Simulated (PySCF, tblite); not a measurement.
# C5H11BrOSi: geometry, infrared bands and NMR shifts

What infrared bands and NMR shifts should C5H11BrOSi (`CC[C@H](Br)[SiH2]C(C)=O`) show?

Programs: tblite 0.8.0 and PySCF 2.14.0, with density-fitted response routines of our own. Each step states its level of theory. These are calculated values for one molecule in the gas phase, unless marked as measured. Atoms count from 0, in the outputs and in this text.

## Step 1: The starting structure

19 atoms, charge 0, multiplicity 1; geometry from: force field or distance geometry start.

Bonds of the start (Å): C0–C1 1.51, C1–C2 1.51, C2–Br3 1.93, C2–Si4 1.86, Si4–C5 1.85, C5–C6 1.49, C5–O7 1.23, C0–H8 1.10, C0–H9 1.11, C0–H10 1.13, C1–H11 1.12, C1–H12 1.09, C2–H13 1.11, Si4–H14 1.47, Si4–H15 1.48, C6–H16 1.10, C6–H17 1.11, C6–H18 1.11.

## Step 2: Geometry optimisation with GFN2-xTB

What the job is given:

```
{"job": {"kind": "relax", "xc": "GFN2-xTB", "basis": "xTB"}, "charge": 0, "multiplicity": 1}
C     -2.694800     0.496500     0.302500
C     -1.998100    -0.840400     0.256900
C     -0.746400    -0.762100    -0.576300
Br     0.063100    -2.516400    -0.561500
Si     0.462900     0.501900     0.052600
C      2.084300    -0.281800     0.461100
C      3.312700     0.564400     0.481400
O      2.147100    -1.481700     0.723100
H     -2.105400     1.261000     0.826600
H     -2.804500     0.825600    -0.753100
H     -3.734300     0.403600     0.739200
H     -1.782400    -1.172300     1.309600
H     -2.679500    -1.571700    -0.185900
H     -1.069500    -0.499000    -1.609800
H     -0.078600     1.302700     1.162400
H      0.750100     1.435000    -1.058200
H      3.468200     1.069500    -0.486500
H      3.187800     1.341200     1.263400
H      4.207600    -0.066800     0.675400
```

The run is started by

```sh
OMP_NUM_THREADS=1 python probes_run.py task.json out
```

One launch serves the whole session: the jobs run in the order shown.

Standard output:

```text
step      E/eV     max force
  0    -711.28720    2.590
  1    -711.45693    2.514
  2    -711.54513    0.814
  3    -711.59028    0.623
  4    -711.64903    0.452
  5    -711.67193    0.428
  6    -711.69115    0.305
  7    -711.70275    0.295
  8    -711.71579    0.277
  9    -711.72797    0.341
 10    -711.73953    0.386
 11    -711.74750    0.271
 12    -711.75189    0.157
 13    -711.75504    0.143
 14    -711.75862    0.171
 15    -711.76275    0.201
 16    -711.76656    0.130
 17    -711.76911    0.103
 18    -711.77072    0.103
 19    -711.77206    0.134
 20    -711.77321    0.099
 21    -711.77412    0.065
 22    -711.77490    0.063
 23    -711.77565    0.099
 24    -711.77638    0.101
 25    -711.77703    0.059
 26    -711.77761    0.070
 27    -711.77821    0.068
 28    -711.77888    0.101
 29    -711.77957    0.091
 30    -711.78018    0.060
 31    -711.78077    0.060
 32    -711.78142    0.064
 33    -711.78218    0.085
 34    -711.78303    0.072
 35    -711.78382    0.061
 36    -711.78445    0.060
 37    -711.78497    0.059
 38    -711.78552    0.063
 39    -711.78623    0.073
 40    -711.78713    0.079
 41    -711.78808    0.062
 42    -711.78887    0.055
 43    -711.78955    0.065
 44    -711.79022    0.064
 45    -711.79099    0.058
 46    -711.79191    0.066
 47    -711.79302    0.071
 48    -711.79435    0.094
 49    -711.79590    0.104
 50    -711.79736    0.082
 51    -711.79837    0.057
 52    -711.79896    0.060
 53    -711.79945    0.054
 54    -711.79997    0.076
 55    -711.80016    0.104
 56    -711.80103    0.076
 57    -711.80163    0.047
 58    -711.80227    0.052
 59    -711.80278    0.056
 60    -711.80338    0.061
 61    -711.80397    0.048
 62    -711.80456    0.052
 63    -711.80510    0.052
 64    -711.80563    0.058
 65    -711.80617    0.056
 66    -711.80666    0.054
 67    -711.80706    0.045
 68    -711.80737    0.041
 69    -711.80764    0.041
 70    -711.80789    0.039
 71    -711.80816    0.046
 72    -711.80848    0.040
 73    -711.80896    0.046
 74    -711.80936    0.053
 75    -711.80994    0.052
 76    -711.81059    0.051
 77    -711.81131    0.056
 78    -711.81203    0.058
 79    -711.81286    0.073
 80    -711.81397    0.090
 81    -711.81535    0.197
 82    -711.81792    0.141
 83    -711.82174    0.177
 84    -711.82911    0.337
 85    -711.82978    0.614
 86    -711.83843    0.201
 87    -711.84268    0.584
 88    -711.84732    0.571
 89    -711.85397    0.231
 90    -711.86178    0.358
 91    -711.86793    0.198
 92    -711.87306    0.385
 93    -711.87821    0.356
 94    -711.88438    0.282
 95    -711.89022    0.181
 96    -711.89329    0.297
 97    -711.89398    0.378
 98    -711.89913    0.186
 99    -711.90285    0.160
100    -711.90826    0.397
101    -711.91401    0.173
102    -711.91802    0.292
103    -711.92052    0.108
104    -711.92264    0.104
105    -711.92515    0.161
106    -711.92777    0.146
107    -711.93106    0.123
108    -711.93348    0.106
109    -711.93497    0.104
110    -711.93617    0.089
111    -711.93727    0.063
112    -711.93866    0.067
113    -711.93937    0.060
114    -711.94022    0.077
115    -711.94106    0.077
116    -711.94213    0.097
117    -711.94327    0.091
118    -711.94393    0.060
119    -711.94456    0.059
120    -711.94533    0.063
121    -711.94635    0.087
122    -711.94752    0.098
123    -711.94897    0.096
124    -711.95090    0.092
125    -711.95307    0.140
126    -711.95623    0.146
127    -711.95955    0.195
128    -711.96297    0.125
129    -711.96545    0.119
130    -711.96864    0.136
131    -711.97114    0.154
132    -711.97435    0.145
133    -711.97695    0.097
134    -711.97863    0.087
135    -711.97976    0.103
136    -711.98086    0.151
137    -711.98283    0.151
138    -711.98623    0.118
139    -711.98982    0.107
140    -711.99302    0.150
141    -711.99550    0.094
142    -711.99705    0.118
143    -711.99833    0.118
144    -711.99998    0.089
145    -712.00186    0.119
146    -712.00351    0.087
147    -712.00530    0.096
148    -712.00720    0.085
149    -712.00876    0.096
150    -712.00994    0.080
151    -712.01120    0.074
152    -712.01236    0.076
153    -712.01319    0.062
154    -712.01395    0.071
155    -712.01493    0.086
156    -712.01634    0.077
157    -712.01793    0.096
158    -712.01966    0.112
159    -712.02161    0.102
160    -712.02375    0.105
161    -712.02553    0.072
162    -712.02657    0.059
163    -712.02724    0.066
164    -712.02779    0.063
165    -712.02849    0.057
166    -712.02935    0.136
167    -712.03055    0.145
168    -712.03249    0.189
169    -712.03462    0.198
170    -712.03636    0.199
171    -712.03786    0.176
172    -712.03923    0.150
173    -712.04016    0.147
174    -712.04018    0.100
175    -712.04146    0.108
176    -712.04209    0.116
177    -712.04313    0.120
178    -712.04392    0.089
179    -712.04459    0.050
180    -712.04496    0.038
181    -712.04519    0.033
182    -712.04538    0.026
183    -712.04553    0.024
184    -712.04563    0.039
185    -712.04572    0.031
186    -712.04581    0.024
187    -712.04589    0.023
188    -712.04595    0.024
189    -712.04602    0.027
190    -712.04610    0.030
191    -712.04618    0.027
192    -712.04624    0.018
193    -712.04628    0.014
194    -712.04632    0.014
195    -712.04637    0.019
196    -712.04643    0.023
197    -712.04650    0.020
198    -712.04661    0.021
199    -712.04674    0.024
200    -712.04687    0.024
201    -712.04699    0.020
202    -712.04709    0.016
203    -712.04715    0.015
204    -712.04720    0.015
205    -712.04725    0.018
206    -712.04730    0.019
207    -712.04736    0.017
208    -712.04743    0.023
209    -712.04749    0.020
210    -712.04756    0.018
211    -712.04763    0.016
212    -712.04772    0.020
213    -712.04786    0.030
214    -712.04802    0.036
215    -712.04815    0.031
216    -712.04821    0.013
217    -712.04825    0.016
218    -712.04828    0.018
219    -712.04830    0.008
```

Step by step: (not every step is listed)

```
step  energy from step 0 (eV)  largest force (eV/Å)
   0                   0.0000                2.5902
   1                  -0.1697                2.5141
   2                  -0.2579                0.8136
   3                  -0.3031                0.6226
   4                  -0.3618                0.4520
   5                  -0.3847                0.4275
   6                  -0.4040                0.3050
   7                  -0.4156                0.2954
   8                  -0.4286                0.2771
  28                  -0.4917                0.1006
  48                  -0.5072                0.0941
  68                  -0.5202                0.0406
  88                  -0.5601                0.5707
 108                  -0.6463                0.1062
 128                  -0.6758                0.1251
 148                  -0.7200                0.0854
 168                  -0.7453                0.1892
 188                  -0.7587                0.0243
 208                  -0.7602                0.0225
 214                  -0.7608                0.0357
 215                  -0.7609                0.0313
 216                  -0.7610                0.0129
 217                  -0.7611                0.0157
 218                  -0.7611                0.0179
 219                  -0.7611                0.0079
```

Distances of close pairs at the start and the end, largest changes first:

```
  bond  before (Å)  after (Å)  change (Å)
Si4–C5       1.847      1.929      +0.083
C2–Si4       1.859      1.921      +0.062
C2–Br3       1.932      1.978      +0.046
C0–H10       1.131      1.087      -0.044
C1–H11       1.125      1.093      -0.031
C6–H18       1.112      1.088      -0.024
C2–H13       1.114      1.091      -0.023
 C0–H9       1.111      1.088      -0.023
```

The end geometry stands in the next job.

## Step 3: Infrared spectrum with GFN2-xTB

What the job is given:

```
{"job": {"kind": "ir", "xc": "GFN2-xTB", "basis": "xTB"}, "charge": 0, "multiplicity": 1}
C     -2.326584    -0.169236     0.830038
C     -1.418106    -0.939541    -0.119499
C     -0.707312    -0.001946    -1.080424
Br     0.434314    -1.077244    -2.285233
Si     0.443007     1.318593    -0.290935
C      1.443429     0.401224     1.080299
C      2.743361    -0.244234     0.700556
O      0.992906     0.358020     2.203302
H     -1.738254     0.443777     1.508849
H     -3.008395     0.473352     0.275979
H     -2.914738    -0.864680     1.423578
H     -0.681498    -1.499144     0.463053
H     -2.010448    -1.664172    -0.687078
H     -1.429091     0.466040    -1.752020
H     -0.360563     2.375117     0.318351
H      1.341239     1.812804    -1.334793
H      2.576609    -0.942960    -0.118038
H      3.422813     0.525611     0.338943
H      3.187509    -0.762132     1.547939
```

Standard output:

```text
mode    cm-1     km/mol
  1      25.8      4.08
  2      52.6      6.25
  3      78.0      0.67
  4     101.1      1.55
  5     136.6      0.52
  6     150.6      1.34
  7     188.6      5.10
  8     221.9      2.76
  9     250.7      2.29
 10     291.5      3.70
 11     336.8      3.60
 12     392.9     16.62
 13     457.3     11.54
 14     506.0     55.24
 15     535.3     13.95
 16     610.7     12.92
 17     629.0     27.68
 18     684.3     83.60
 19     727.1    179.29
 20     764.2    183.86
 21     844.6      1.30
 22     950.6      4.59
 23     951.8      1.28
 24     971.6      2.18
 25    1049.4     13.69
 26    1093.2      2.93
 27    1126.8      7.22
 28    1137.4     50.61
 29    1162.8     21.92
 30    1231.5      4.77
 31    1284.4      1.20
 32    1338.4      3.89
 33    1362.3     30.84
 34    1415.8      5.14
 35    1442.0     12.41
 36    1447.2     11.73
 37    1492.2      1.85
 38    1497.9      4.67
 39    1500.6      3.32
 40    1724.9    208.59
 41    2282.8    278.64
 42    2303.9    252.97
 43    2946.4     12.52
 44    2954.8     26.51
 45    2975.3     25.30
 46    3012.0      3.36
 47    3021.7      2.02
 48    3026.4     32.24
 49    3037.7     21.84
 50    3038.2     21.45
 51    3044.8     14.75
```

The strongest bands and the atoms that carry them (share of the mass-weighted mode):

```
cm⁻¹  km/mol                                  atoms
 506    55.2           H15 31 %, H14 29 %, Si4 18 %
 684    83.6            C2 44 %, H14 25 %, H15 14 %
 727   179.3  Si4 27 %, C2 24 %, H15 21 %, H14 11 %
 764   183.9                     H15 50 %, H14 45 %
1137    50.6             C5 49 %, H18 23 %, C6 17 %
1725   208.6                       C5 59 %, O7 39 %
2283   278.6                               H15 95 %
2304   253.0                               H14 95 %
```

## Step 4: Nuclear shieldings: PBE0/pcSseg-1

Settings changed since step 3:

```diff
@@ -1,2 +1,2 @@
-{"job": {"kind": "ir", "xc": "GFN2-xTB", "basis": "xTB"}, "charge": 0, "multiplicity": 1}
+{"job": {"kind": "nmr", "xc": "PBE0", "basis": "pcSseg-1"}, "charge": 0, "multiplicity": 1}
 C     -2.326584    -0.169236     0.830038
```

With the program's defaults for keys left out, this is: GIAO PBE0/pcSseg-1 NMR shielding, non-relativistic, gas phase.

Standard output:

```text
coarse grid: 72016 points
cycle   1  E = -3134.8237784590  dE = -4.787e-01  |g| = 1.034e+00  |ddm| = 3.917e+00
cycle   2  E = -3134.3889585015  dE =  4.348e-01  |g| = 1.699e+00  |ddm| = 2.294e+00
cycle   3  E = -3134.9328744063  dE = -5.439e-01  |g| = 3.903e-01  |ddm| = 2.033e+00
cycle   4  E = -3134.9599110986  dE = -2.704e-02  |g| = 8.891e-02  |ddm| = 3.070e-01
cycle   5  E = -3134.9614374210  dE = -1.526e-03  |g| = 2.423e-02  |ddm| = 9.283e-02
cycle   6  E = -3134.9615847281  dE = -1.473e-04  |g| = 7.101e-03  |ddm| = 3.131e-02
cycle   7  E = -3134.9615960704  dE = -1.134e-05  |g| = 2.985e-03  |ddm| = 8.972e-03
cycle   8  E = -3134.9615980327  dE = -1.962e-06  |g| = 6.675e-04  |ddm| = 2.781e-03
final grid: 151344 points
cycle   9  E = -3134.9616249875  dE =  8.059e-08  |g| = 1.246e-03  |ddm| = 3.489e-03
cycle  10  E = -3134.9616240275  dE =  9.600e-07  |g| = 2.561e-03  |ddm| = 2.917e-03
cycle  11  E = -3134.9616252973  dE = -1.270e-06  |g| = 1.748e-04  |ddm| = 1.932e-03
cycle  12  E = -3134.9616253040  dE = -6.646e-09  |g| = 2.481e-05  |ddm| = 1.441e-04
cycle  13  E = -3134.9616253041  dE = -1.382e-10  |g| = 1.018e-05  |ddm| = 3.770e-05
converged SCF energy = -3134.9616253041

GIAO shielding tensors (ppm)
atom      isotropic    diamagn.    paramagn.     s11        s22        s33       span
  0 C      170.603     248.507     -77.904    160.767    165.140    185.902     25.135
  1 C      151.188     247.927     -96.739    130.699    148.995    173.871     43.172
  2 C      140.462     252.571    -112.108    105.027    139.614    176.746     71.719
  3 Br    2160.342    3124.582    -964.241   1526.171   2000.079   2954.775   1428.604
  4 Si     402.942     881.484    -478.542    370.203    399.844    438.778     68.575
  5 C      -56.301     254.665    -310.966   -156.511   -113.254    100.863    257.374
  6 C      141.276     251.525    -110.249    104.506    130.397    188.927     84.421
  7 O     -521.711     400.880    -922.591  -1391.495   -509.705    336.066   1727.561
  8 H       30.418      31.413      -0.995     25.127     30.238     35.888     10.761
  9 H       31.051      29.992       1.059     26.697     29.212     37.244     10.547
 10 H       30.482      28.542       1.940     25.805     27.189     38.452     12.647
 11 H       30.067      32.848      -2.781     26.397     30.902     32.902      6.505
 12 H       29.461      30.877      -1.416     23.228     30.481     34.675     11.448
 13 H       28.299      32.080      -3.782     22.252     28.114     34.529     12.277
 14 H       27.349      30.424      -3.075     23.664     25.560     32.824      9.160
 15 H       27.024      30.207      -3.183     23.932     25.892     31.250      7.318
 16 H       28.357      30.516      -2.158     24.560     27.644     32.868      8.308
 17 H       29.026      28.048       0.978     25.972     28.593     32.514      6.542
 18 H       29.348      28.164       1.184     26.675     26.868     34.502      7.827
```

Wall time 86 s (1 thread of Arm Neoverse N1, shared host); peak memory 0.94 GiB.

The references, computed at this level on geometries of the same kind, shield at (ppm): 1H TMS 31.72, 13C TMS 186.9, 29Si TMS 349.2, 17O H2O 336.1, 79Br HBr 2622. Their shielding less the atom's gives the shift. The references are single molecules in the gas phase, so shifts against H2O, NH3, PH3, H3PO4 or CFCl3 are not on the usual liquid scales and can be off by tens of ppm. Atoms listed in one row are averaged.

```
        atoms                                  environment  σ (ppm)  δ (ppm)  δ scaled to CDCl3
           C5                              carbonyl carbon    -56.3    243.2              235.5
           C2                   sp3 CH bonded to Br and Si    140.5     46.5               28.6
           C6                methyl carbon α to a carbonyl    141.3     45.6               42.6
           C1                                      sp3 CH2    151.2     35.7               33.0
           C0                                methyl carbon    170.6     16.3               14.0
          H15          hydrogen on a silicon bonded to 2 C    27.02     4.69                  –
          H14          hydrogen on a silicon bonded to 2 C    27.35     4.37                  –
          H13    hydrogen on an sp3 CH bonded to Br and Si    28.30     3.42               3.33
H16, H17, H18  hydrogen on a methyl carbon α to a carbonyl    28.91     2.81               2.75
          H12                       hydrogen on an sp3 CH2    29.46     2.26               2.23
          H11                       hydrogen on an sp3 CH2    30.07     1.65               1.66
  H8, H9, H10                  hydrogen on a methyl carbon    30.65     1.07               1.11
          Br3                          bromine bonded to C     2160      462                  –
          Si4                   silicon bonded to 2 C, 2 H    402.9    -53.8                  –
           O7                              carbonyl oxygen   -521.7    857.8                  –
```

The scaled column applies a straight-line fit of computed shieldings to shifts measured in CDCl3, with any fitted terms for Cl, Br or S neighbours (root-mean-square error 0.16 ppm for H, 1.9 ppm for C).

The run also stored atomic charges by several schemes (e):

```
atoms  Mulliken    IAO  Hirshfeld  ESP fit
   C0     -0.29  -0.42      -0.11    -0.10
   C1     -0.20  -0.24      -0.08     0.07
   C2     -0.51  -0.38      -0.08    -0.59
  Br3     -0.15  -0.09      -0.03    -0.09
  Si4      0.65   0.67       0.31     0.34
   C5     -0.07   0.16       0.09     0.51
   C6     -0.25  -0.48      -0.13    -0.43
   O7     -0.34  -0.39      -0.22    -0.46
```

Mayer bond orders: C0–C1 1.05, C1–C2 0.98, C2–Br3 1.00, C2–Si4 0.81, Si4–C5 0.81, C5–C6 1.00, C5–O7 1.93.

## Step 5: What came out

| quantity | value |
| --- | --- |
| strongest single infrared mode (GFN2-xTB) | 2283 cm⁻¹, 279 km/mol |
| zero-point energy (GFN2-xTB) | 91.2 kcal/mol |
| 13C shifts against TMS (PBE0/pcSseg-1) | 243.2, 46.5, 45.6, 35.7, 16.3 ppm |
| 1H shifts against TMS (PBE0/pcSseg-1, means over atoms taken as alike) | 4.69, 4.37, 3.42, 2.81, 2.26, 1.65, 1.07 ppm |
| 79Br shifts against HBr (PBE0/pcSseg-1) | 462 ppm |
| 29Si shifts against TMS (PBE0/pcSseg-1) | -53.8 ppm |
| 17O shifts against H2O (PBE0/pcSseg-1) | 857.8 ppm |

**Reading.** Over 219 steps the energy fell by 0.761 eV; of the close pairs, Si4–C5 changed most, 1.847 to 1.929 Å. All 51 modes are real, so the xTB geometry is a minimum. The strongest single mode, at 2283 cm⁻¹, moves mainly H15. Unscaled tight-binding wavenumbers are off by several per cent, some by more. Its intensities can rank the bands wrongly. C2 stands next to heavy halogen, whose spin-orbit shielding this run leaves out, so the computed shift lies too far downfield, most of all for carbon beside Br or I. At PBE0/pcSseg-1: The widest tensor belongs to O7: span 1728 ppm, with a paramagnetic part of -923 ppm. Spin-orbit coupling is left out, which matters for shieldings and couplings at and beside the heavy atoms.
